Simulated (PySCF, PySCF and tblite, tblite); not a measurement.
# C7H12O: conformers and averaged spectra

Which conformers does C7H12O (`C=CC1CCOCC1`) populate, and what do their averaged NMR parameters look like?

Computed with tblite 0.8.0 (tight binding) and PySCF 2.14.0 (DFT, with response routines of our own); each step states its level. Atoms count from 0 throughout.

## (1) The molecule as given

20 atoms, charge 0, multiplicity 1; geometry from: MMFF94s geometry.

Bonds of the start (Å): C0–C1 1.36, C0–H8 1.09, C0–H9 1.07, C1–C2 1.50, C1–H10 1.08, C2–C3 1.53, C2–C7 1.54, C2–H11 1.10, C3–C4 1.53, C3–H12 1.08, C3–H13 1.11, C4–H14 1.09, C4–H15 1.09, C4–O5 1.43, C6–C7 1.53, C6–H16 1.10, C6–H17 1.09, C7–H18 1.10, C7–H19 1.09, O5–C6 1.43.

## (2) GFN2-xTB relaxation, conformer 1

What the job is given:

```
{"job": {"xc": "GFN2-xTB", "basis": "xTB", "kind": "relax"}, "charge": 0, "multiplicity": 1}
C      2.994900    -0.127200     0.303200
C      1.864300    -0.140700    -0.443900
C      0.487400    -0.014400     0.136900
C     -0.357200    -1.255200    -0.170400
C     -1.793100    -1.067500     0.315400
O     -2.372400     0.092000    -0.297700
C     -1.667500     1.289900     0.050500
C     -0.219200     1.234100    -0.426400
H      2.963500    -0.009700     1.384000
H      3.957100    -0.227100    -0.158600
H      1.953400    -0.267900    -1.514700
H      0.537800     0.100500     1.226600
H     -0.365700    -1.452600    -1.233100
H      0.082900    -2.143800     0.322600
H     -1.849600    -0.965900     1.401200
H     -2.402500    -1.927600     0.030600
H     -1.718500     1.439200     1.142500
H     -2.187700     2.121200    -0.419100
H     -0.222300     1.188800    -1.521900
H      0.309300     2.144800    -0.130900
```

On the command line:

```bash
OMP_NUM_THREADS=1 python ens_run.py task.json out
```

This one command runs the whole study; its stages follow in the order run.

Log:

```text
step      E/eV     max force
  0    -684.29298    2.125
  1    -684.33128    1.815
  2    -684.35975    0.289
  3    -684.36627    0.260
  4    -684.37903    0.195
  5    -684.38206    0.168
  6    -684.38539    0.098
  7    -684.38639    0.067
  8    -684.38711    0.057
  9    -684.38748    0.038
 10    -684.38748    0.038
 11    -684.38765    0.035
 12    -684.38801    0.038
 13    -684.38814    0.040
 14    -684.38837    0.072
 15    -684.38862    0.052
 16    -684.38871    0.022
 17    -684.38883    0.036
 18    -684.38893    0.044
 19    -684.38903    0.032
 20    -684.38913    0.023
 21    -684.38921    0.025
 22    -684.38928    0.025
 23    -684.38933    0.019
 24    -684.38938    0.019
 25    -684.38945    0.034
 26    -684.38953    0.041
 27    -684.38959    0.028
 28    -684.38963    0.016
 29    -684.38966    0.015
 30    -684.38970    0.027
 31    -684.38974    0.027
 32    -684.38978    0.013
 33    -684.38980    0.015
 34    -684.38983    0.024
 35    -684.38987    0.027
 36    -684.38992    0.019
 37    -684.38996    0.014
 38    -684.38999    0.015
 39    -684.39002    0.017
 40    -684.39005    0.014
 41    -684.39008    0.011
 42    -684.39010    0.012
 43    -684.39012    0.020
 44    -684.39015    0.017
 45    -684.39017    0.009
 46    -684.39018    0.009
 47    -684.39019    0.011
 48    -684.39020    0.006
 49    -684.39020    0.005
 50    -684.39021    0.004
```

Relaxing gained 0.097 eV and moved the atoms by 0.04 Å on average (rms).

**GFN2-xTB relaxation, conformer 2**

What the job is given:

```
{"job": {"xc": "GFN2-xTB", "basis": "xTB", "kind": "relax"}, "charge": 0, "multiplicity": 1}
C     -2.832600    -0.273900    -0.250900
C     -1.906000     0.441300     0.380200
C     -0.409700     0.137200     0.472400
C      0.386200     1.324900    -0.109700
C      1.880700     1.031600    -0.017700
O      2.199800    -0.184800    -0.696700
C      1.552200    -1.306100    -0.113000
C      0.044300    -1.157900    -0.199800
H     -2.612600    -1.175100    -0.809900
H     -3.883900     0.045900    -0.222800
H     -2.228300     1.325100     0.928300
H     -0.184200     0.054500     1.540800
H      0.101600     1.474000    -1.141400
H      0.164500     2.243500     0.436200
H      2.221100     0.988200     1.017000
H      2.435600     1.840700    -0.501300
H      1.879400    -1.419200     0.934400
H      1.872000    -2.207300    -0.655100
H     -0.244300    -1.143600    -1.258900
H     -0.441200    -2.028400     0.264800
```

Log:

```text
step      E/eV     max force
  0    -684.26789    0.800
  1    -684.30427    0.353
  2    -684.31906    0.331
  3    -684.32890    0.305
  4    -684.33516    0.212
  5    -684.34141    0.146
  6    -684.34406    0.097
  7    -684.34536    0.076
  8    -684.34620    0.065
  9    -684.34699    0.060
 10    -684.34762    0.059
 11    -684.34823    0.067
 12    -684.34887    0.070
 13    -684.34948    0.057
 14    -684.34991    0.040
 15    -684.34991    0.040
 16    -684.35008    0.033
 17    -684.35038    0.044
 18    -684.35051    0.051
 19    -684.35063    0.028
 20    -684.35076    0.027
 21    -684.35085    0.026
 22    -684.35095    0.024
 23    -684.35103    0.023
 24    -684.35111    0.021
 25    -684.35119    0.019
 26    -684.35127    0.019
 27    -684.35133    0.015
 28    -684.35139    0.022
 29    -684.35145    0.025
 30    -684.35151    0.020
 31    -684.35155    0.014
 32    -684.35158    0.010
 33    -684.35159    0.010
 34    -684.35161    0.009
 35    -684.35163    0.009
 36    -684.35164    0.009
 37    -684.35166    0.010
 38    -684.35168    0.011
 39    -684.35171    0.013
 40    -684.35174    0.011
 41    -684.35177    0.010
 42    -684.35179    0.009
 43    -684.35181    0.009
 44    -684.35183    0.011
 45    -684.35185    0.012
 46    -684.35188    0.014
 47    -684.35189    0.009
 48    -684.35190    0.006
 49    -684.35191    0.005
 50    -684.35192    0.008
 51    -684.35192    0.007
 52    -684.35193    0.005
 53    -684.35194    0.007
 54    -684.35194    0.008
 55    -684.35195    0.009
 56    -684.35197    0.009
 57    -684.35198    0.008
 58    -684.35199    0.007
 59    -684.35200    0.005
 60    -684.35200    0.005
 61    -684.35200    0.006
 62    -684.35201    0.006
 63    -684.35202    0.008
 64    -684.35202    0.009
 65    -684.35203    0.007
 66    -684.35204    0.005
 67    -684.35204    0.005
 68    -684.35205    0.007
 69    -684.35206    0.007
 70    -684.35207    0.007
 71    -684.35207    0.006
 72    -684.35208    0.005
 73    -684.35209    0.005
 74    -684.35209    0.006
 75    -684.35210    0.005
 76    -684.35210    0.005
 77    -684.35211    0.005
 78    -684.35211    0.006
 79    -684.35212    0.006
 80    -684.35212    0.005
 81    -684.35212    0.003
```

Hardware: 1 thread of Arm Neoverse V2, shared host.

Gain 0.084 eV; displacement 0.05 Å root mean square.

## (3) GFN2-xTB relaxation, conformer 3

What the job is given:

```
{"job": {"xc": "GFN2-xTB", "basis": "xTB", "kind": "relax"}, "charge": 0, "multiplicity": 1}
C      0.218200     2.173300     1.085000
C      0.026400     0.907900     1.453600
C      0.542400    -0.361000     0.787000
C      1.292400    -0.163000    -0.548900
C      0.354900     0.109800    -1.702800
O     -0.646300    -0.903900    -1.821400
C     -1.460200    -0.967100    -0.656300
C     -0.617800    -1.341900     0.567800
H      0.767300     2.455500     0.198600
H     -0.203400     2.985800     1.687500
H     -0.523800     0.734100     2.387600
H      1.225800    -0.818200     1.501500
H      2.053200     0.610800    -0.451500
H      1.828700    -1.109000    -0.755000
H      0.923300     0.122500    -2.642700
H     -0.132800     1.090300    -1.613600
H     -2.221100    -1.733800    -0.824700
H     -1.983500    -0.021800    -0.512000
H     -1.262000    -1.419600     1.458100
H     -0.186800    -2.339900     0.399100
```

Log:

```text
step      E/eV     max force
  0    -684.21664    0.945
  1    -684.25512    0.366
  2    -684.26660    0.332
  3    -684.27600    0.224
  4    -684.28373    0.217
  5    -684.28984    0.191
  6    -684.29258    0.102
  7    -684.29374    0.067
  8    -684.29437    0.060
  9    -684.29502    0.058
 10    -684.29576    0.067
 11    -684.29674    0.082
 12    -684.29792    0.092
 13    -684.29905    0.073
 14    -684.29981    0.055
 15    -684.30028    0.043
 16    -684.30076    0.051
 17    -684.30147    0.073
 18    -684.30242    0.087
 19    -684.30346    0.096
 20    -684.30434    0.066
 21    -684.30501    0.051
 22    -684.30555    0.056
 23    -684.30606    0.062
 24    -684.30655    0.059
 25    -684.30701    0.055
 26    -684.30740    0.046
 27    -684.30773    0.052
 28    -684.30808    0.066
 29    -684.30851    0.082
 30    -684.30901    0.075
 31    -684.30946    0.043
 32    -684.30978    0.040
 33    -684.30978    0.040
 34    -684.30991    0.037
 35    -684.31029    0.028
 36    -684.31038    0.029
 37    -684.31065    0.032
 38    -684.31077    0.037
 39    -684.31089    0.025
 40    -684.31100    0.029
 41    -684.31114    0.027
 42    -684.31126    0.026
 43    -684.31136    0.028
 44    -684.31146    0.027
 45    -684.31158    0.029
 46    -684.31169    0.026
 47    -684.31178    0.027
 48    -684.31187    0.026
 49    -684.31198    0.030
 50    -684.31210    0.029
 51    -684.31222    0.025
 52    -684.31235    0.026
 53    -684.31249    0.031
 54    -684.31264    0.035
 55    -684.31277    0.027
 56    -684.31288    0.024
 57    -684.31298    0.027
 58    -684.31308    0.031
 59    -684.31321    0.033
 60    -684.31336    0.024
 61    -684.31352    0.029
 62    -684.31370    0.034
 63    -684.31392    0.039
 64    -684.31416    0.035
 65    -684.31437    0.028
 66    -684.31452    0.030
 67    -684.31465    0.026
 68    -684.31477    0.025
 69    -684.31486    0.020
 70    -684.31492    0.015
 71    -684.31496    0.015
 72    -684.31499    0.013
 73    -684.31501    0.009
 74    -684.31502    0.009
 75    -684.31503    0.006
 76    -684.31503    0.005
 77    -684.31504    0.004
```

Hardware: 1 thread of Arm Neoverse V2, shared host.

Relaxing gained 0.098 eV and moved the atoms by 0.14 Å on average (rms).

GFN2-xTB relaxation, conformer 4:

What the job is given:

```
{"job": {"xc": "GFN2-xTB", "basis": "xTB", "kind": "relax"}, "charge": 0, "multiplicity": 1}
C      2.701000    -0.296400     0.827600
C      1.352600    -0.212800     0.738400
C      0.616200     0.079800    -0.528300
C     -0.204900     1.388900    -0.423800
C     -1.478800     1.190600     0.407800
O     -2.270000     0.126900    -0.133200
C     -1.580100    -1.120500    -0.087000
C     -0.307500    -1.074100    -0.924800
H      3.333300    -0.144000    -0.037100
H      3.176500    -0.513700     1.777800
H      0.774600    -0.382500     1.652800
H      1.337700     0.215800    -1.335600
H      0.395800     2.191900     0.020100
H     -0.485300     1.690800    -1.431800
H     -2.085200     2.112900     0.358100
H     -1.264300     0.998100     1.469100
H     -2.258600    -1.883400    -0.474200
H     -1.369000    -1.391100     0.959300
H      0.212000    -2.035600    -0.867300
H     -0.601200    -0.930900    -1.971000
```

Log:

```text
step      E/eV     max force
  0    -684.22595    1.924
  1    -684.26176    1.529
  2    -684.28659    0.281
  3    -684.29449    0.238
  4    -684.30509    0.241
  5    -684.30942    0.188
  6    -684.31291    0.098
  7    -684.31405    0.067
  8    -684.31467    0.050
  9    -684.31498    0.050
 10    -684.31523    0.046
 11    -684.31549    0.056
 12    -684.31583    0.058
 13    -684.31619    0.052
 14    -684.31646    0.031
 15    -684.31646    0.031
 16    -684.31655    0.026
 17    -684.31673    0.036
 18    -684.31679    0.034
 19    -684.31687    0.040
 20    -684.31698    0.019
 21    -684.31703    0.020
 22    -684.31715    0.026
 23    -684.31724    0.030
 24    -684.31735    0.022
 25    -684.31745    0.025
 26    -684.31757    0.025
 27    -684.31770    0.031
 28    -684.31781    0.039
 29    -684.31792    0.037
 30    -684.31803    0.025
 31    -684.31812    0.026
 32    -684.31819    0.020
 33    -684.31825    0.017
 34    -684.31830    0.015
 35    -684.31834    0.014
 36    -684.31837    0.015
 37    -684.31841    0.017
 38    -684.31844    0.014
 39    -684.31847    0.010
 40    -684.31849    0.009
 41    -684.31850    0.008
 42    -684.31852    0.008
 43    -684.31853    0.010
 44    -684.31854    0.007
 45    -684.31855    0.006
 46    -684.31855    0.005
 47    -684.31856    0.005
 48    -684.31856    0.003
```

The energy fell by 0.093 eV, and the atoms moved 0.04 Å (root mean square).

## (4) DFT optimisation, start 1: PBE0-D3(BJ)/def2-SVP

What the job is given:

```
{"job": {"kind": "geom", "xc": "PBE0", "basis": "def2-SVP", "d3": "d3bj", "grid": 1, "maxiter": 40}, "charge": 0, "multiplicity": 1}
C      2.974295    -0.123840     0.317216
C      1.874455    -0.143225    -0.411255
C      0.488570    -0.009936     0.139336
C     -0.353807    -1.250481    -0.186526
C     -1.785423    -1.045912     0.309608
O     -2.381454     0.100046    -0.252720
C     -1.662103     1.270260     0.060075
C     -0.223210     1.213384    -0.453520
H      2.943001    -0.007016     1.388398
H      3.952927    -0.223279    -0.120751
H      1.932440    -0.261834    -1.485659
H      0.542242     0.105297     1.228099
H     -0.369947    -1.403752    -1.267372
H      0.074922    -2.136517     0.283784
H     -1.785875    -0.964662     1.409066
H     -2.422261    -1.884022     0.018106
H     -1.657427     1.424316     1.151726
H     -2.211299     2.089661    -0.408869
H     -0.236679     1.132445    -1.542220
H      0.301485     2.129743    -0.179559
```

Log:

```text
step      E/eV     max force
  0     -9483.52634   0.8899
  1     -9483.58067   0.1927
  2     -9483.58181   0.0094
```

It took 36 s on 1 thread of Arm Neoverse V2, shared host; peak memory 0.71 GiB.

Gain 0.055 eV; displacement 0.03 Å root mean square.

## (5) DFT optimisation, start 2: PBE0-D3(BJ)/def2-SVP

What the job is given:

```
{"job": {"kind": "geom", "xc": "PBE0", "basis": "def2-SVP", "d3": "d3bj", "grid": 1, "maxiter": 40}, "charge": 0, "multiplicity": 1}
C     -2.812216    -0.290484    -0.214401
C     -1.892844     0.434649     0.393670
C     -0.422911     0.144057     0.477164
C      0.378113     1.313977    -0.114030
C      1.874742     1.017451    -0.012851
O      2.221222    -0.183791    -0.660505
C      1.535430    -1.286918    -0.115237
C      0.017542    -1.136715    -0.232355
H     -2.585368    -1.209740    -0.725675
H     -3.847015     0.008160    -0.220620
H     -2.181649     1.352098     0.893071
H     -0.161268     0.059853     1.542057
H      0.106819     1.437368    -1.164432
H      0.153769     2.241715     0.414514
H      2.167320     0.965993     1.049263
H      2.460827     1.798486    -0.502206
H      1.812791    -1.411023     0.944888
H      1.885270    -2.157438    -0.674380
H     -0.249445    -1.077623    -1.288753
H     -0.466275    -2.009395     0.207782
```

Log:

```text
step      E/eV     max force
  0     -9483.52210   0.9109
  1     -9483.57574   0.1673
  2     -9483.57687   0.0116
```

Run time: 36 s. Hardware: 1 thread of Arm Neoverse V2, shared host; peak memory 0.72 GiB.

The energy fell by 0.055 eV, and the atoms moved 0.03 Å (root mean square).

## (6) DFT optimisation, start 3: PBE0-D3(BJ)/def2-SVP

What the job is given:

```
{"job": {"kind": "geom", "xc": "PBE0", "basis": "def2-SVP", "d3": "d3bj", "grid": 1, "maxiter": 40}, "charge": 0, "multiplicity": 1}
C      0.293632     2.161257     1.068112
C     -0.051141     0.919496     1.353113
C      0.532786    -0.347699     0.791145
C      1.284695    -0.177856    -0.533688
C      0.305269     0.136764    -1.666014
O     -0.688519    -0.855108    -1.794667
C     -1.442233    -0.984422    -0.611934
C     -0.568775    -1.395698     0.573457
H      1.053444     2.410257     0.347104
H     -0.178415     2.997344     1.556424
H     -0.818643     0.746765     2.099102
H      1.232609    -0.734593     1.545912
H      2.034403     0.609495    -0.462368
H      1.796817    -1.113942    -0.766603
H      0.821905     0.163932    -2.628141
H     -0.170020     1.113049    -1.486680
H     -2.197937    -1.744388    -0.822534
H     -1.946094    -0.031049    -0.384628
H     -1.187178    -1.500438     1.466129
H     -0.111753    -2.362487     0.353723
```

Log:

```text
step      E/eV     max force
  0     -9483.45317   0.7681
  1     -9483.50435   0.3330
  2     -9483.50365   0.4633
  3     -9483.50464   0.2405
  4     -9483.50994   0.0847
  5     -9483.51071   0.0279
  6     -9483.51084   0.0445
  7     -9483.51095   0.0400
  8     -9483.51107   0.0146
```

Run time: 1.8 min. Hardware: 1 thread of Arm Neoverse V2, shared host; peak memory 0.75 GiB.

Relaxing gained 0.058 eV and moved the atoms by 0.09 Å on average (rms).

## (7) DFT optimisation, start 4: PBE0-D3(BJ)/def2-SVP

What the job is given:

```
{"job": {"kind": "geom", "xc": "PBE0", "basis": "def2-SVP", "d3": "d3bj", "grid": 1, "maxiter": 40}, "charge": 0, "multiplicity": 1}
C      2.653902    -0.296608     0.849642
C      1.341253    -0.214466     0.743046
C      0.624028     0.085750    -0.539321
C     -0.203875     1.378193    -0.440296
C     -1.461963     1.172490     0.404300
O     -2.260293     0.118495    -0.082848
C     -1.563169    -1.106046    -0.072442
C     -0.312515    -1.062650    -0.951261
H      3.303036    -0.149495     0.001446
H      3.138976    -0.513904     1.786233
H      0.722257    -0.368026     1.615830
H      1.378895     0.216067    -1.323320
H      0.398234     2.179311    -0.008957
H     -0.508378     1.676197    -1.445800
H     -2.094205     2.062868     0.369688
H     -1.188235     0.979769     1.453193
H     -2.268296    -1.850882    -0.448869
H     -1.292505    -1.373066     0.960828
H      0.211394    -2.017594    -0.887927
H     -0.623686    -0.905723    -1.986204
```

Log:

```text
step      E/eV     max force
  0     -9483.45830   0.8123
  1     -9483.50380   0.1436
  2     -9483.50457   0.0094
```

It took 38 s on 1 thread of Arm Neoverse V2, shared host; peak memory 0.72 GiB.

The energy fell by 0.046 eV, and the atoms moved 0.02 Å (root mean square).

(Continued in part 2 of 4.)
